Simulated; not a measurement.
# Be3Ni: a trial structure relaxed

Aim: relax Be3Ni from this start, AlF3 type (R-3c, No. 167), and see where it ends.

Method: DFT PBE, scalar-relativistic, plane waves, PAW.

## (1) The system as given

Symmetry: R-3c, No. 167, trigonal system. The conventional cell has a = 4.585 Å, b = 4.585 Å, c = 11.573 Å, α = 90.00°, β = 90.00°, γ = 120.00°. Around Be (site symmetry 2) lie 2 Ni at 1.67 Å. Ni (site symmetry -3) has 6 Be at 1.67 Å as nearest neighbours.

Coordinates:

```cif
data_structure
_symmetry_space_group_name_H-M 'P 1'
_symmetry_Int_Tables_number 1
_cell_length_a 4.6786
_cell_length_b 4.6786
_cell_length_c 4.6786
_cell_angle_alpha 58.677
_cell_angle_beta 58.677
_cell_angle_gamma 58.677
_cell_volume 70.23
loop_
_atom_site_label
_atom_site_type_symbol
_atom_site_fract_x
_atom_site_fract_y
_atom_site_fract_z
_atom_site_occupancy
Be1 Be 0.17750 0.32250 0.75000 1
Be2 Be 0.75000 0.17750 0.32250 1
Be3 Be 0.32250 0.75000 0.17750 1
Be4 Be 0.82250 0.67750 0.25000 1
Be5 Be 0.25000 0.82250 0.67750 1
Be6 Be 0.67750 0.25000 0.82250 1
Ni1 Ni 0.50000 0.50000 0.50000 1
Ni2 Ni 0.00000 0.00000 0.00000 1
```

## (2) A first look at the start

input.yaml reads:

```yaml
crystal:
  lattice:
    - [2.2923761673, 1.3235039972, 3.8578027857]
    - [-2.2923761673, 1.3235039972, 3.8578027857]
    - [0.0, -2.6470079945, 3.8578027857]
  atoms:
    - { symbol: Be, position: [0.1775, 0.3225, 0.75] }
    - { symbol: Be, position: [0.75, 0.1775, 0.3225] }
    - { symbol: Be, position: [0.3225, 0.75, 0.1775] }
    - { symbol: Be, position: [0.8225, 0.6775, 0.25] }
    - { symbol: Be, position: [0.25, 0.8225, 0.6775] }
    - { symbol: Be, position: [0.6775, 0.25, 0.8225] }
    - { symbol: Ni, position: [0.5, 0.5, 0.5], spin: 2.0 }
    - { symbol: Ni, position: [0.0, 0.0, 0.0], spin: 2.0 }
basis:
  ecutwfc: 420
kpoints:
  mp_grid: { grid: [6, 6, 6] }
hamiltonian:
  xc: pbe
scf:
  occupations: { method: gaussian, width: 0.1 }
  lower_state_search: "off"
output:
  forces: true
  stress: true
  eigenvalues: true
  populations: true
magnetization:
  spin_polarized: true
```

Command:

```sh
$ dft run input.yaml --threads 1 --pin off --max-ram 2560MiB --backend cpu --events-out ev --progress --plain --runs-dir out
```

The program printed, shortened:

```text
Warning: RAYON_NUM_THREADS=1 ignored (pool sized by the plan → 1); use --threads N
[...]
Pseudopotentials: kind: paw
Pseudopotential: Be, paw, valence charge 2, recommended cutoff 420 eV (normal), Be.paw
Pseudopotential: Ni, paw, valence charge 18, recommended cutoff 420 eV (normal), Ni.paw
Functional definition: PBE
[...]
Crystal: 8 atoms, lattice volume = 70.227 Å³
Basis set: ecut = 420 eV, 1393 PW (Γ), exchange–correlation on 64×64×64 points (8 copies of the dense FFT grid, shifted against one another)
Bands: 34, of which v1, the nominal top of the filled ones, is band 24 counted from 1 (23 counted from 0)
Symmetry: 12 space group operations
Space group: R-3c (ITA 167), of the structure as read, at distance tolerance 4.1e-5 Å
Magnetic group: BNS 167.103 (UNI 1333), of the structure as read, at distance tolerance 4.1e-5 Å
k-points: 32 of 216
[...]
WARN: the starting moments were not kept: the SCF closed with an absolute magnetisation of 5.0e-6 μB, where they sum to 4 μB in size (2 sites). That is at most 0.1 of that sum. Measured as dr2_m measures the in/out step, that magnetisation stands 2.5e-12 eV from none, at or under the [...]
  atom   4  Be     2.53319668     0.00000000    -0.00000000
  atom   5  Be    -1.26659834     2.19381267     0.00000000
  atom   6  Be    -1.26659834    -2.19381267    -0.00000000
  atom   7  Ni    -0.00000000    -0.00000000     0.00000000
  atom   8  Ni     0.00000000     0.00000000    -0.00000000
[...]
--- Stress (GPa, compression-positive) ---
      100.498360       0.000000      -0.000000
        0.000000     100.498360      -0.000000
       -0.000000      -0.000000     101.509865
  P = ⅓ Tr σ = 100.8355 GPa (1008.355 kbar)
--- Band table (eV; the first three rows and the last of 64) ---
[...]
--- Löwdin populations: 8 sites ---
  site symbol       q [e]    m [muB]
     0     Be      1.2207    -0.0000
     1     Be      1.2207    -0.0000
     2     Be      1.2207    -0.0000
     3     Be      1.2207    -0.0000
     4     Be      1.2207    -0.0000
     5     Be      1.2207    -0.0000
     6     Ni     18.8903     0.0000
     7     Ni     18.8903     0.0000
  spilling = 0.060318 (of n_electrons = 48.000000)
```

It took 14 s on 1 thread of Arm Neoverse V2, shared host; peak memory 0.41 GiB.

By site:

```
atom  Löwdin electrons
 Be1              1.22
 Be2              1.22
 Be3              1.22
 Be4              1.22
 Be5              1.22
 Be6              1.22
 Ni7             18.89
 Ni8             18.89
```

The Löwdin counts miss 2.90 of the 48 electrons, which the atomic orbitals do not span, so they are no charges.

From the probe: pressure 100.8 GPa, largest force 2.53 eV/Å, gap on this mesh none (metal). Stress or forces are large, so a loose relaxation on a coarse mesh comes first.

(Part 1 of 3 ends here.)
